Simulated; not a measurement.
# Na2Al: under pressure, part 4 of 4

This session takes Na2Al and sets out to follow cell and modes under pressure.

DFT PBE, scalar-relativistic, plane waves, PAW. The steps go on from the part before. The cell was made up by rule, so the compound may not exist in this form.

**6. The cell under 6 GPa**

What is minimised here is the enthalpy; the energy can go up as the cell is squeezed.

Contents of input.yaml:

```yaml
crystal:
  lattice:
    - [-1.5211078309, 1.5211078309, 7.7795314441]
    - [1.5211078309, -1.5211078309, 7.7795314441]
    - [1.5211078309, 1.5211078309, -7.7795314441]
  atoms:
    - { symbol: Na, position: [0.6534878469, 0.6534878469, 0.0] }
    - { symbol: Na, position: [0.3465121531, 0.3465121531, 0.0] }
    - { symbol: Al, position: [0.0, 0.0, 0.0] }
basis:
  ecutwfc: 420
kpoints:
  mp_grid: { grid: [20, 20, 20] }
hamiltonian:
  xc: pbe
scf:
  occupations: { method: fermi_dirac, width: 0.15 }
output:
  forces: true
  stress: true
  eigenvalues: true
relax:
  adjacent_minimum: "off"
  f_tol: 0.001
  max_steps: 60
  cell: { stress_tol: 0.02, p_target: 6.0 }
```

Command:

```console
$ dft run input.yaml --threads 1 --pin off --max-ram 3072MiB --backend cpu --events-out ev --progress --plain --runs-dir out
```

Log:

```text
Warning: RAYON_NUM_THREADS=1 ignored (pool sized by the plan → 1); use --threads N
basis.fft_grid_basis auto: the FFT boxes are laid along the combinations [[1, 0, 1], [0, 1, 1], [0, 0, 1]] of the cell's own vectors, 3.042, 3.042 and 8.071 Å long. The dense box has 24×24×54 points. Along the cell's own vectors, as sized, it would have 54×54×54, 5.06 times as many. Of the 16 symmetry operations that the crystal satisfies within crystal.symmetry.tolerance (time reversal apart; of a slab, those that keep its plane) the dense box along the cell's own vectors carries 16, and the one as laid loses 12 of those. basis.fft_grid_basis: typed keeps the cell's own vectors: state it where this run's energies or levels are differenced outside the engine with another run's, or held beside a run that keeps those vectors.
Engine: dft, x86_64-unknown-linux-gnu
Pseudopotentials: kind: paw
Pseudopotential: Na, paw, valence charge 9, recommended cutoff 420 eV (normal), Na.paw
Pseudopotential: Al, paw, valence charge 3, recommended cutoff 420 eV (normal), Al.paw
Functional definition: PBE
  parameter kappa = 0.804
  parameter beta = 0.06672455060314922
  exchange = pbe_x(kappa = kappa, mu = beta*pi^2/3)
  correlation = pbe_c(beta = beta)
Crystal: 3 atoms, lattice volume = 72.000 Å³
Basis set: ecut = 420 eV, 1397 PW (Γ), FFT grids on a1+a3, a2+a3, a3, exchange–correlation on 48×48×108 points (8 copies of the dense FFT grid, shifted against one another)
Bands: 15, of which v1, the nominal top of the filled ones, is band 11 counted from 1 (10 counted from 0)
Symmetry: 16 space group operations
Space group: I4/mmm (ITA 139), of the structure as read, at distance tolerance 4.2e-5 Å
k-points: 641 of 8000
Non-local potential: Na, projectors of the file, l = 0: 3, l = 1: 2, l = 2: 1
Non-local potential: Al, projectors of the file, l = 0: 2, l = 1: 2, l = 2: 1
PAW form: soft (Blöchl's): semilocal exchange-correlation on the pseudo side does not see the compensation charge
PAW one-centre angular grid: Na, 110 points (default); XC on 64 Gauss nodes
PAW one-centre angular grid: Al, 110 points (default); XC on 64 Gauss nodes
Initial density: superposition of atomic densities (neutral atoms: chi_scale 0, normalization atom), corrected by the library's trained network
Initial wavefunctions: pseudopotential atomic-orbital guess
Functional: x = pbe(κ = 0.804, μ = 0.2195149727645171), c = pbe(β = 0.06672455060314922)
SCF iter   1: F=—  HF=-3509.825297 eV  |F-HF|=—  |Δ(HF+E_count)|=         —  Δρ=1.47e-3  dr2=1.14e-2  ethr=1.77e-3  ⟨swp⟩=5.1  Hψ=47797  notcnv=0
preconditioner: auto → Kerker (q_TF=auto, 2.222 Å⁻¹)  [metal: Δε(μ)=0.001 eV  Ē_g=6.107 eV  σ=0.150 eV  W_gap=0.00  n_scr=12 (ndim 8)  ℏωp=9.8 eV  f_vac=0.000  D(μ)=1.37/eV (n_scr^D=4)]
SCF iter   2: F=—  HF=-3509.823759 eV  |F-HF|=—  |Δ(HF+E_count)|=   1.54e-3  Δρ=1.04e-3  dr2=5.84e-3  ethr=5.42e-5  ⟨swp⟩=1.0  Hψ=14760  notcnv=0
SCF iter   3: F=—  HF=-3509.822987 eV  |F-HF|=—  |Δ(HF+E_count)|=   7.71e-4  Δρ=3.66e-4  dr2=1.52e-4  ethr=2.78e-5  ⟨swp⟩=1.1  Hψ=9681  notcnv=0
SCF iter   4: F=—  HF=-3509.822956 eV  |F-HF|=—  |Δ(HF+E_count)|=   3.18e-5  Δρ=1.56e-4  dr2=2.52e-5  ethr=7.24e-7  ⟨swp⟩=2.3  Hψ=16289  notcnv=0
SCF iter   5: F=—  HF=-3509.822976 eV  |F-HF|=—  |Δ(HF+E_count)|=   2.02e-5  Δρ=5.77e-5  dr2=4.44e-6  ethr=1.20e-7  ⟨swp⟩=2.9  Hψ=15804  notcnv=0
SCF iter   6: F=—  HF=-3509.822975 eV  |F-HF|=—  |Δ(HF+E_count)|=   9.93e-7  Δρ=9.50e-6  dr2=1.42e-7  ethr=2.11e-8  ⟨swp⟩=2.0  Hψ=15483  notcnv=0
SCF iter   7: F=-3509.822975 eV  HF=-3509.822975 eV  |F-HF|=2.06e-9  |Δ(HF+E_count)|=   3.16e-8  Δρ=2.02e-6  dr2=6.27e-9  ethr=4.76e-10  ⟨swp⟩=4.1  Hψ=28020  notcnv=0
the search or the solves at the SCF's close seem to have found levels that the self-consistency loop had missed (the run counts 2). By its estimate they hold under 1e-12 electrons; where the run keeps them, the occupations were computed again with them
SCF 1 converged in 7 iterations: F = -3509.822975 eV  dr2 = 6.27e-9
relax step   1: F+E_penalty+E_count = -3509.82297490 eV  Δ(F+E_penalty+E_count) = +0.000e0 eV  max|allowed force component| = 4.123e-4 eV/Å  Δτ_max = 0.0000 Å  P = +1.992 GPa  Ω = 72.000 Å³  (7 SCF iters, dr2 threshold 1.00e-7 eV, accepted)
Crystal: 3 atoms, lattice volume = 64.873 Å³
Basis set: ecut = 420 eV, 1253 PW (Γ), FFT grids on a1+a3, a2+a3, a3, exchange–correlation on 48×48×108 points (8 copies of the dense FFT grid, shifted against one another)
Initial density: handed on by an earlier stage of this run
Initial wavefunctions: those handed on with the density
iter 1 solved again at ethr=1.42e-5 eV; its pass at ethr=3.10e-3 eV (dr2=2.99e-3 eV) is discarded
SCF iter   1: F=—  HF=-3509.670443 eV  |F-HF|=—  |Δ(HF+E_count)|=         —  Δρ=1.43e-3  dr2=3.15e-3  ethr=1.42e-5  ⟨swp⟩=2.0  Hψ=63632  notcnv=0
preconditioner: auto → Kerker (q_TF=auto, 2.261 Å⁻¹)  [metal: Δε(μ)=0.002 eV  Ē_g=6.428 eV  σ=0.150 eV  W_gap=0.00  n_scr=12 (ndim 8)  ℏωp=10.3 eV  f_vac=0.000  D(μ)=1.31/eV (n_scr^D=4)]
SCF iter   2: F=—  HF=-3509.669923 eV  |F-HF|=—  |Δ(HF+E_count)|=   5.21e-4  Δρ=9.55e-4  dr2=1.61e-3  ethr=1.42e-5  ⟨swp⟩=1.0  Hψ=9615  notcnv=0
SCF iter   3: F=—  HF=-3509.669538 eV  |F-HF|=—  |Δ(HF+E_count)|=   3.85e-4  Δρ=1.37e-4  dr2=1.33e-5  ethr=7.65e-6  ⟨swp⟩=1.1  Hψ=9673  notcnv=0
SCF iter   4: F=—  HF=-3509.669540 eV  |F-HF|=—  |Δ(HF+E_count)|=   2.17e-6  Δρ=5.66e-5  dr2=1.86e-6  ethr=6.35e-8  ⟨swp⟩=2.3  Hψ=16274  notcnv=0
SCF iter   5: F=-3509.669540 eV  HF=-3509.669540 eV  |F-HF|=5.69e-8  |Δ(HF+E_count)|=   2.77e-7  Δρ=1.57e-5  dr2=2.81e-7  ethr=1.43e-9  ⟨swp⟩=5.2  Hψ=45794  notcnv=0
SCF 2 converged in 5 iterations: F = -3509.669540 eV  dr2 = 2.81e-7
relax step   2: F+E_penalty+E_count = -3509.66953952 eV  Δ(F+E_penalty+E_count) = +1.534e-1 eV  max|allowed force component| = 3.999e-3 eV/Å  Δτ_max = 0.0484 Å  P = +5.186 GPa  Ω = 64.873 Å³  energy of the carried Pulay correction = +5.921e-4 eV  (5 SCF iters, dr2 threshold 3.00e-7 eV, accepted)
Crystal: 3 atoms, lattice volume = 63.300 Å³
Basis set: ecut = 420 eV, 1221 PW (Γ), FFT grids on a1+a3, a2+a3, a3, exchange–correlation on 48×48×108 points (8 copies of the dense FFT grid, shifted against one another)
iter 1 solved again at ethr=7.84e-7 eV; its pass at ethr=3.10e-3 eV (dr2=1.65e-4 eV) is discarded
SCF iter   1: F=—  HF=-3509.614740 eV  |F-HF|=—  |Δ(HF+E_count)|=         —  Δρ=3.62e-4  dr2=1.67e-4  ethr=7.84e-7  ⟨swp⟩=2.5  Hψ=65722  notcnv=0
preconditioner: auto → Kerker (q_TF=auto, 2.270 Å⁻¹)  [metal: Δε(μ)=0.002 eV  Ē_g=6.523 eV  σ=0.150 eV  W_gap=0.00  n_scr=12 (ndim 8)  ℏωp=10.4 eV  f_vac=0.000  D(μ)=1.29/eV (n_scr^D=4)]
SCF iter   2: F=—  HF=-3509.614701 eV  |F-HF|=—  |Δ(HF+E_count)|=   3.96e-5  Δρ=2.51e-4  dr2=9.12e-5  ethr=7.84e-7  ⟨swp⟩=1.0  Hψ=9615  notcnv=0
SCF iter   3: F=—  HF=-3509.614674 eV  |F-HF|=—  |Δ(HF+E_count)|=   2.69e-5  Δρ=5.30e-5  dr2=4.52e-6  ethr=4.34e-7  ⟨swp⟩=1.0  Hψ=9618  notcnv=0
SCF iter   4: F=—  HF=-3509.614673 eV  |F-HF|=—  |Δ(HF+E_count)|=   1.28e-6  Δρ=2.23e-5  dr2=4.18e-7  ethr=2.15e-8  ⟨swp⟩=2.5  Hψ=16516  notcnv=0
SCF iter   5: F=-3509.614672 eV  HF=-3509.614672 eV  |F-HF|=2.13e-8  |Δ(HF+E_count)|=   1.10e-7  Δρ=7.04e-6  dr2=5.43e-8  ethr=1.43e-9  ⟨swp⟩=3.7  Hψ=27721  notcnv=0
SCF 3 converged in 5 iterations: F = -3509.614672 eV  dr2 = 5.43e-8
relax step   3: F+E_penalty+E_count = -3509.61467244 eV  Δ(F+E_penalty+E_count) = +5.487e-2 eV  max|allowed force component| = 4.279e-3 eV/Å  Δτ_max = 0.0062 Å  P = +6.157 GPa  Ω = 63.300 Å³  energy of the carried Pulay correction = +7.289e-4 eV  (5 SCF iters, dr2 threshold 3.00e-7 eV, accepted)
Crystal: 3 atoms, lattice volume = 63.488 Å³
iter 1 solved again at ethr=2.51e-7 eV; its pass at ethr=3.10e-3 eV (dr2=5.26e-5 eV) is discarded
SCF iter   1: F=—  HF=-3509.622019 eV  |F-HF|=—  |Δ(HF+E_count)|=         —  Δρ=1.06e-4  dr2=4.80e-5  ethr=2.51e-7  ⟨swp⟩=2.0  Hψ=57648  notcnv=0
preconditioner: auto → Kerker (q_TF=auto, 2.269 Å⁻¹)  [metal: Δε(μ)=0.013 eV  Ē_g=6.514 eV  σ=0.150 eV  W_gap=0.02  n_scr=12 (ndim 8)  ℏωp=10.4 eV  f_vac=0.000  D(μ)=1.29/eV (n_scr^D=4)]
SCF iter   2: F=—  HF=-3509.622020 eV  |F-HF|=—  |Δ(HF+E_count)|=   4.74e-7  Δρ=7.18e-5  dr2=2.12e-5  ethr=2.29e-7  ⟨swp⟩=1.0  Hψ=9615  notcnv=0
SCF iter   3: F=—  HF=-3509.622017 eV  |F-HF|=—  |Δ(HF+E_count)|=   2.77e-6  Δρ=1.98e-5  dr2=3.77e-7  ethr=1.01e-7  ⟨swp⟩=1.2  Hψ=9713  notcnv=0
SCF iter   4: F=-3509.622017 eV  HF=-3509.622017 eV  |F-HF|=3.20e-8  |Δ(HF+E_count)|=   1.18e-7  Δρ=8.35e-6  dr2=6.45e-8  ethr=1.42e-9  ⟨swp⟩=4.7  Hψ=38146  notcnv=0
SCF 4 converged in 4 iterations: F = -3509.622017 eV  dr2 = 6.45e-8
relax step   4: F+E_penalty+E_count = -3509.62201666 eV  Δ(F+E_penalty+E_count) = -7.344e-3 eV  max|allowed force component| = 2.306e-3 eV/Å  Δτ_max = 0.0010 Å  P = +6.029 GPa  Ω = 63.488 Å³  energy of the carried Pulay correction = +7.110e-4 eV  (4 SCF iters, dr2 threshold 2.98e-7 eV, accepted)
Crystal: 3 atoms, lattice volume = 63.518 Å³
iter 1 solved again at ethr=3.87e-7 eV; its pass at ethr=3.10e-3 eV (dr2=8.12e-5 eV) is discarded
SCF iter   1: F=—  HF=-3509.623229 eV  |F-HF|=—  |Δ(HF+E_count)|=         —  Δρ=1.23e-4  dr2=7.67e-5  ethr=3.87e-7  ⟨swp⟩=2.1  Hψ=57617  notcnv=0
preconditioner: auto → Kerker (q_TF=auto, 2.269 Å⁻¹)  [metal: Δε(μ)=0.011 eV  Ē_g=6.512 eV  σ=0.150 eV  W_gap=0.02  n_scr=12 (ndim 8)  ℏωp=10.4 eV  f_vac=0.000  D(μ)=1.29/eV (n_scr^D=4)]
SCF iter   2: F=—  HF=-3509.623228 eV  |F-HF|=—  |Δ(HF+E_count)|=   8.69e-7  Δρ=8.52e-5  dr2=3.53e-5  ethr=3.65e-7  ⟨swp⟩=1.0  Hψ=9615  notcnv=0
SCF iter   3: F=—  HF=-3509.623224 eV  |F-HF|=—  |Δ(HF+E_count)|=   4.59e-6  Δρ=1.42e-5  dr2=2.87e-7  ethr=1.68e-7  ⟨swp⟩=1.1  Hψ=9708  notcnv=0
SCF iter   4: F=-3509.623224 eV  HF=-3509.623224 eV  |F-HF|=1.82e-8  |Δ(HF+E_count)|=   8.44e-8  Δρ=4.13e-6  dr2=3.09e-8  ethr=2.12e-10  ⟨swp⟩=4.9  Hψ=37667  notcnv=0
SCF 5 converged in 4 iterations: F = -3509.623224 eV  dr2 = 3.09e-8
relax step   5: F+E_penalty+E_count = -3509.62322377 eV  Δ(F+E_penalty+E_count) = -1.207e-3 eV  max|allowed force component| = 6.723e-6 eV/Å  Δτ_max = 0.0000 Å  P = +6.002 GPa  Ω = 63.518 Å³  energy of the carried Pulay correction = +7.070e-4 eV  (4 SCF iters, dr2 threshold 4.45e-8 eV, accepted)
Basis set: ecut = 420 eV, 1221 PW (Γ), FFT grids on a1+a3, a2+a3, a3, exchange–correlation on 40×40×108 points (8 copies of the dense FFT grid, shifted against one another)
Initial wavefunctions: pseudopotential atomic-orbital guess (no wavefunctions were taken with the density)
iter 1 solved again at ethr=1.37e-7 eV; its pass at ethr=3.10e-3 eV (dr2=2.87e-5 eV) is discarded
SCF iter   1: F=—  HF=-3509.622579 eV  |F-HF|=—  |Δ(HF+E_count)|=         —  Δρ=7.75e-5  dr2=5.07e-7  ethr=1.37e-7  ⟨swp⟩=2.8  Hψ=70927  notcnv=0
preconditioner: auto → Kerker (q_TF=auto, 2.269 Å⁻¹)  [metal: Δε(μ)=0.012 eV  Ē_g=6.514 eV  σ=0.150 eV  W_gap=0.02  n_scr=12 (ndim 8)  ℏωp=10.4 eV  f_vac=0.000  D(μ)=1.29/eV (n_scr^D=4)]
SCF iter   2: F=—  HF=-3509.622600 eV  |F-HF|=—  |Δ(HF+E_count)|=   2.14e-5  Δρ=3.79e-5  dr2=1.23e-7  ethr=2.41e-9  ⟨swp⟩=2.0  Hψ=15296  notcnv=0
SCF iter   3: F=—  HF=-3509.622601 eV  |F-HF|=—  |Δ(HF+E_count)|=   5.04e-7  Δρ=8.14e-6  dr2=1.53e-8  ethr=5.84e-10  ⟨swp⟩=3.0  Hψ=16770  notcnv=0
SCF iter   4: F=—  HF=-3509.622601 eV  |F-HF|=—  |Δ(HF+E_count)|=   1.80e-8  Δρ=1.07e-6  dr2=1.53e-9  ethr=7.28e-11  ⟨swp⟩=2.0  Hψ=11063  notcnv=0
SCF iter   5: F=—  HF=-3509.622601 eV  |F-HF|=—  |Δ(HF+E_count)|=  3.67e-10  Δρ=2.74e-7  dr2=1.41e-10  ethr=7.26e-12  ⟨swp⟩=2.1  Hψ=11241  notcnv=0
SCF iter   6: F=—  HF=-3509.622601 eV  |F-HF|=—  |Δ(HF+E_count)|=  1.27e-11  Δρ=5.82e-8  dr2=1.46e-11  ethr=1.00e-12  ⟨swp⟩=1.0  Hψ=9615  notcnv=0
SCF iter   7: F=-3509.622601 eV  HF=-3509.622601 eV  |F-HF|=1.82e-12  |Δ(HF+E_count)|=  2.27e-12  Δρ=1.28e-8  dr2=8.36e-14  ethr=1.00e-12  ⟨swp⟩=4.6  Hψ=33612  notcnv=0
SCF 6 converged in 7 iterations: F = -3509.622601 eV  dr2 = 8.36e-14
relax step   6: F+E_penalty+E_count = -3509.62260056 eV  Δ(F+E_penalty+E_count) = +6.232e-4 eV  max|allowed force component| = 1.506e-4 eV/Å  Δτ_max = 0.0000 Å  P = +6.000 GPa  Ω = 63.518 Å³  stress off target by 1.80e-3 GPa  SCF on the basis re-selected at this cell (its energy is not comparable with the rows above)  (7 SCF iters)
basis re-selected at this cell: Δ(F+E_penalty+E_count) = +6.232e-4 eV, ΔP = -0.002 GPa vs the last step (what re-selecting the basis moved, of the pressure what is left beyond the Pulay correction that the steps carried, after the strain that the cell walked since its last selection, with what the two solves' SCF thresholds leave and, on support functions, any second-order correction that the steps lacked; it is no measure of the basis error at this ecutwfc). The dense FFT grid was sized anew with the basis: this SCF ran on 20×20×54 points, the steps before it on 24×24×54, so part of this shift can come from that change (see relax.cell in the input reference). This SCF's stress stands 1.80e-3 GPa from its target on what of the cell is left free (relax.cell.stress_tol is 2.00e-2 GPa) and its largest allowed force component is 1.51e-4 eV/Å (relax.f_tol is 1.00e-3 eV/Å): within both
SCF converged after 7 iterations
Free energy (F): -3509.622601 eV
Harris-Foulkes:  -3509.622601 eV  (|F-HF|=1.82e-12)
Internal energy: -3509.528103 eV  (E = F + TS)
E sigma→0 (E₀):  -3509.575352 eV
Entropy (-TS):   -0.094497 eV (-31.499 meV/atom)
Fermi energy:    4.902110 eV
--- Per-component energies (eV) ---
  E_band       = -415.521403
  E_kinetic    = 263.948645
  E_local      = -2772.831548  (includes V_loc(G=0)·N_el)
  E_nonlocal   = 242.120111
  E_hartree    = 1031.245082
  E_xc         = -117.146097
  E_vxc        = -128.443974  (∫ρ·V_xc dr)
  E_paw        = -993.486584  (= ΣΔE_a)
  E_vpaw       = -82.804741  (= ΣTr[D̂ρ^β])
  E_aug_tail   = -0.000061  (compensation charges beyond the density's cutoff)
  E_ewald      = -1163.377652
  E_smearing   = -0.094497  (= −TS)
  E_closure    = 0.000000  (closes the sum)
  Σ components = -3509.622601   (vs F -3509.622601, Δ=0.00e0)
--- Forces (eV/Å), atoms counted from 1 ---
  atom   1  Na    -0.00000000    -0.00000000     0.00015063
  atom   2  Na    -0.00000000    -0.00000000    -0.00015063
  atom   3  Al    -0.00000000     0.00000000    -0.00000000
  max |Σ_I F_I| component: 4.34e-19 eV/Å
--- Stress (GPa, compression-positive) ---
        5.999793       0.000000       0.000000
        0.000000       5.999793      -0.000000
        0.000000      -0.000000       6.001798
  P = ⅓ Tr σ = 6.0005 GPa (60.005 kbar)
--- Band table (eV; the first three rows and the last of 641) ---
  k-point 0: bands = ["-47.6930", "-47.6892", "-19.6303", "-19.5749", "-19.5420", "-19.5420", "-19.5341", "-19.5341", "-2.7639", "1.8296", "2.1251", "9.2051", "9.4171", "12.6686", "13.2461"]
  k-point 1: bands = ["-47.6922", "-47.6884", "-19.6284", "-19.5747", "-19.5463", "-19.5462", "-19.5395", "-19.5383", "-2.6770", "1.9148", "2.2141", "9.2828", "9.4644", "11.4237", "12.8438"]
  k-point 2: bands = ["-47.6897", "-47.6862", "-19.6229", "-19.5759", "-19.5589", "-19.5566", "-19.5546", "-19.5502", "-2.4170", "2.1688", "2.4798", "9.5116", "9.5700", "10.0855", "12.0465"]
  k-point 640: bands = ["-47.6930", "-47.6892", "-19.6283", "-19.5769", "-19.5420", "-19.5420", "-19.5341", "-19.5341", "-2.7133", "0.7949", "4.3205", "5.7467", "12.6186", "13.2426", "13.2426"]
--- Relaxed structure (5 steps of the walk, 5 accepted, 1 SCFs on fresh bases) ---
  F+E_penalty+E_count = -3509.62260056 eV   max|allowed force component| = 1.506e-4 eV/Å   (the final SCF, on the basis selected at the relaxed cell)
  cell:  # Å, volume = 63.5179 Å³
    - [-1.4547456993740004, 1.4547456993740004, 7.503461324172354]
    - [1.4547456993740004, -1.4547456993740004, 7.503461324172354]
    - [1.4547456993740004, 1.4547456993740004, -7.503461324172354]
  atoms:
    - { symbol: Na, position: [0.6569345389087515, 0.6569345389087515, -3.379990043452615e-35] }
    - { symbol: Na, position: [0.3430654610912483, 0.3430654610912483, -2.347981763029055e-35] }
    - { symbol: Al, position: [-2.949913648293175e-19, -2.949913648293175e-19, 2.4399502925445337e-35] }
```

It took 2.8 min on 1 thread of Intel Xeon Platinum 8375C at 2.90GHz (Ice Lake), shared host; peak memory 0.9 GiB.

The steps of the relaxation:

| step | energy from step 1 (eV/cell) | largest force component (eV/Å) | pressure (GPa) | volume (Å³) |
| --- | --- | --- | --- | --- |
| 1 | 0.0000 | 0.0004 | 1.99 | 72.00 |
| 2 | 0.1534 | 0.0040 | 5.19 | 64.87 |
| 3 | 0.2083 | 0.0043 | 6.16 | 63.30 |
| 4 | 0.2010 | 0.0023 | 6.03 | 63.49 |
| 5 | 0.1998 | 0.0000 | 6.00 | 63.52 |
| 6 | 0.2004 | 0.0002 | 6.00 | 63.52 |

Step 1 is the start. Step 6 repeats the geometry before it on a plane-wave basis chosen anew for that cell, so its energy need not be comparable with the rows above.

Lengths and angles in the start's conventional setting:

«Before» is this run's own start.

|  | before | after | change |
| --- | --- | --- | --- |
| a (Å) | 3.042 | 2.909 | -4.4 % |
| b (Å) | 3.042 | 2.909 | -4.4 % |
| c (Å) | 15.559 | 15.007 | -3.5 % |
| volume (Å³/atom) | 24.00 | 21.17 | -11.8 % |
| shortest distance (Å) | 3.042 | 2.909 | -4.4 % |
| space group (0.01 Å) | I4/mmm | I4/mmm | same |

Forces and stress were held to the start's 16 operations: a distortion of lower symmetry was not tested.

**7. Phonons at Γ at 6 GPa**

Contents of input.yaml:

```yaml
crystal:
  lattice:
    - [-1.4547456994, 1.4547456994, 7.5034613242]
    - [1.4547456994, -1.4547456994, 7.5034613242]
    - [1.4547456994, 1.4547456994, -7.5034613242]
  atoms:
    - { symbol: Na, position: [0.6569345389, 0.6569345389, 0.0] }
    - { symbol: Na, position: [0.3430654611, 0.3430654611, 0.0] }
    - { symbol: Al, position: [0.0, 0.0, 0.0] }
basis:
  ecutwfc: 420
kpoints:
  mp_grid: { grid: [20, 20, 20] }
hamiltonian:
  xc: pbe
scf:
  occupations: { method: fermi_dirac, width: 0.15 }
output:
  eigenvalues: true
phonons:
  method: dfpt
  eigenvectors: true
```

Command:

```console
$ dft run input.yaml --threads 1 --pin off --max-ram 3072MiB --backend cpu --events-out ev --progress --plain --runs-dir out
```

Log:

```text
Warning: RAYON_NUM_THREADS=1 ignored (pool sized by the plan → 1); use --threads N
zone centre: on kpoints.mp_grid the ground state, and the responses unless they are solved on pairs of k-points, stand on 1166 of the mesh's 8000 k-points, reduced under 4 symmetry operations, with k and −k counted as one. Each operation leaves every solved displacement unchanged or reverses it
[... 9 set-up lines as earlier in the session ...]
Crystal: 3 atoms, lattice volume = 63.518 Å³
Basis set: ecut = 420 eV, 1221 PW (Γ), exchange–correlation on 108×108×108 points (8 copies of the dense FFT grid, shifted against one another)
Bands: 15, of which v1, the nominal top of the filled ones, is band 11 counted from 1 (10 counted from 0)
[... 1 set-up line as earlier in the session ...]
k-points: 1166 of 8000 (irreducible under 4 space group operations, time reversal used)
[... 8 set-up lines as earlier in the session ...]
SCF iter   1: F=—  HF=-3509.623876 eV  |F-HF|=—  |Δ(HF+E_count)|=         —  Δρ=1.41e-3  dr2=4.11e-3  ethr=1.77e-3  ⟨swp⟩=5.1  Hψ=87036  notcnv=0
preconditioner: auto → Kerker (q_TF=auto, 2.269 Å⁻¹)  [metal: Δε(μ)=0.006 eV  Ē_g=6.525 eV  σ=0.150 eV  W_gap=0.01  n_scr=12 (ndim 8)  ℏωp=10.4 eV  f_vac=0.000  D(μ)=1.29/eV (n_scr^D=4)]
SCF iter   2: F=—  HF=-3509.622910 eV  |F-HF|=—  |Δ(HF+E_count)|=   9.66e-4  Δρ=9.88e-4  dr2=2.12e-3  ethr=1.96e-5  ⟨swp⟩=2.1  Hψ=34476  notcnv=0
SCF iter   3: F=—  HF=-3509.622672 eV  |F-HF|=—  |Δ(HF+E_count)|=   2.38e-4  Δρ=6.52e-4  dr2=1.10e-4  ethr=1.01e-5  ⟨swp⟩=2.5  Hψ=27838  notcnv=0
SCF iter   4: F=—  HF=-3509.622586 eV  |F-HF|=—  |Δ(HF+E_count)|=   8.61e-5  Δρ=2.29e-4  dr2=1.85e-5  ethr=5.22e-7  ⟨swp⟩=2.0  Hψ=26819  notcnv=0
SCF iter   5: F=—  HF=-3509.622581 eV  |F-HF|=—  |Δ(HF+E_count)|=   4.75e-6  Δρ=1.30e-4  dr2=5.53e-6  ethr=8.81e-8  ⟨swp⟩=2.0  Hψ=29217  notcnv=0
SCF iter   6: F=—  HF=-3509.622578 eV  |F-HF|=—  |Δ(HF+E_count)|=   2.77e-6  Δρ=2.81e-5  dr2=3.06e-7  ethr=2.63e-8  ⟨swp⟩=2.0  Hψ=26818  notcnv=0
SCF iter   7: F=—  HF=-3509.622601 eV  |F-HF|=—  |Δ(HF+E_count)|=   2.21e-5  Δρ=3.13e-6  dr2=4.45e-9  ethr=1.45e-9  ⟨swp⟩=2.0  Hψ=27073  notcnv=0
SCF iter   8: F=—  HF=-3509.622601 eV  |F-HF|=—  |Δ(HF+E_count)|=   1.29e-9  Δρ=3.37e-7  dr2=1.63e-10  ethr=2.12e-11  ⟨swp⟩=2.0  Hψ=29844  notcnv=0
SCF iter   9: F=—  HF=-3509.622601 eV  |F-HF|=—  |Δ(HF+E_count)|=  1.18e-11  Δρ=2.83e-7  dr2=3.78e-11  ethr=1.00e-12  ⟨swp⟩=1.3  Hψ=18430  notcnv=0
SCF iter  10: F=-3509.622601 eV  HF=-3509.622601 eV  |F-HF|=0.00e0  |Δ(HF+E_count)|=  2.27e-11  Δρ=2.23e-8  dr2=4.04e-13  ethr=1.00e-12  ⟨swp⟩=5.1  Hψ=64154  notcnv=0
SCF 1 converged in 10 iterations: F = -3509.622601 eV  dr2 = 4.04e-13
DFPT response loops at Γ: preconditioner auto → Kerker (q_TF=auto, 2.269 Å⁻¹) (partly filled bands, converged f_vac=0.000); β = 1.00, the filter's whole step (`scf.mixing.beta` (0.50) is not read by the response loops under this deck's `scf.mixing.preconditioner`; to damp them name `kerker` or `kerker_dos`, under which they read `scf.mixing.beta`, and type it under 1.00, their step now; both keys bind the ground state too); Broyden in place of MSR1
the response loops of the zone centre start from zero, take more passes and end by a threshold: the memory limit or budget leaves too little room for the subspace of the ground state's own states beside the solves, or none could be made (phonons.method)
```

It took 2.8 min on 1 thread of Intel Xeon Platinum 8375C at 2.90GHz (Ice Lake), shared host.

The run hit its time limit, so its numbers aren't used.

**8. The pressures side by side**

– marks what wasn't computed in this session; modes, where two pressures or more have them, stand by rank, without the LO field. With fixed occupations a gap that closes under pressure can go unseen.

|  | 0 GPa | 2 GPa | 6 GPa |
| --- | --- | --- | --- |
| volume (Å³/atom) | 26.56 | 24.00 | 21.17 |
| gap on the mesh (eV) | 0.00 | 0.00 | 0.00 |

**9. Results**

The summary covers parts 1 to 4.

```
       quantity                  value
volume at 6 GPa  0.797 of that at rest
```

3 runs did not end normally (timeout), so the aim is met only in part. At 6 GPa the volume is 20.3 % smaller. Other phases may be more stable at such pressures.
